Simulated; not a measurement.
# CH6AlNS: the cost of one run

Program: an electronic-structure code, Gaussian basis. Level of theory: PBE0-D4, def2-SVP first, then def2-TZVP. These are calculated values, not measurements.

114 further runs of the same task are left out: 114 set aside as unsound or not needed.

### Step 1. Where the work starts

The guess: 10 atoms, charge 0, spin multiplicity 1.

Atoms are counted from 1 here; the program's logs count them from 0.

Bond lengths: Al1–N2 1.938 Å, Al1–S4 2.116 Å, Al1–H5 1.849 Å, Al1–H6 1.529 Å, N2–C3 1.460 Å, N2–H7 1.018 Å, C3–H8 1.093 Å, C3–H9 1.093 Å, C3–H10 1.090 Å. Angles: N2–Al1–S4 95.0°, N2–Al1–H5 42.5°, N2–Al1–H6 116.8°, S4–Al1–H5 52.7°, S4–Al1–H6 148.2°, H5–Al1–H6 158.6°, Al1–N2–C3 129.8°, Al1–N2–H7 118.6°, C3–N2–H7 109.0°, N2–C3–H8 111.3°, N2–C3–H9 111.1°, N2–C3–H10 108.7°, H8–C3–H9 108.7°, H8–C3–H10 108.7°, H9–C3–H10 108.3°.

As a file:

```xyz
10
charge 0, multiplicity 1
Al   -1.63470    0.64390    0.03840
N     0.28210    0.37170    0.13410
C     1.04420   -0.86460    0.28320
S    -1.63410    1.25090   -1.98860
H    -0.19080    0.69050   -1.11610
H    -2.44000    0.32310    1.29830
H     0.87460    1.15930    0.39070
H     1.96470   -0.83600   -0.30520
H     1.30210   -1.04300    1.33030
H     0.43200   -1.69590   -0.06510
```

Distances that are to change: N2–H5 1.37 Å, Al1–N2 1.94 Å, S4–H5 1.78 Å.

### Step 2. Constrained relaxation of the guess

Contents of hold/in.yaml:

```yaml
crystal:
  periodic: [false, false, false]
  atoms:
    - {symbol: Al, position_ang: [-1.634700, 0.643900, 0.038400]}
    - {symbol: N, position_ang: [0.282100, 0.371700, 0.134100]}
    - {symbol: C, position_ang: [1.044200, -0.864600, 0.283200]}
    - {symbol: S, position_ang: [-1.634100, 1.250900, -1.988600]}
    - {symbol: H, position_ang: [-0.190800, 0.690500, -1.116100]}
    - {symbol: H, position_ang: [-2.440000, 0.323100, 1.298300]}
    - {symbol: H, position_ang: [0.874600, 1.159300, 0.390700]}
    - {symbol: H, position_ang: [1.964700, -0.836000, -0.305200]}
    - {symbol: H, position_ang: [1.302100, -1.043000, 1.330300]}
    - {symbol: H, position_ang: [0.432000, -1.695900, -0.065100]}
basis:
  gaussian: {orbitals: def2-SVP}
hamiltonian: {xc: pbe0, dispersion: d4}
relax: {f_tol: 0.04, max_steps: 150, escape_saddle: false, constraints: [{distance: [1, 4]}, {distance: [0, 1]}, {distance: [3, 4]}]}
```

Launch:

```
$ dft run in.yaml --threads 4 --pin off --events-out ev --progress --plain --max-ram 9574MiB
```

**Question.** How long does this run take on 4 threads of Arm Neoverse V1, shared host?

About 14 s.
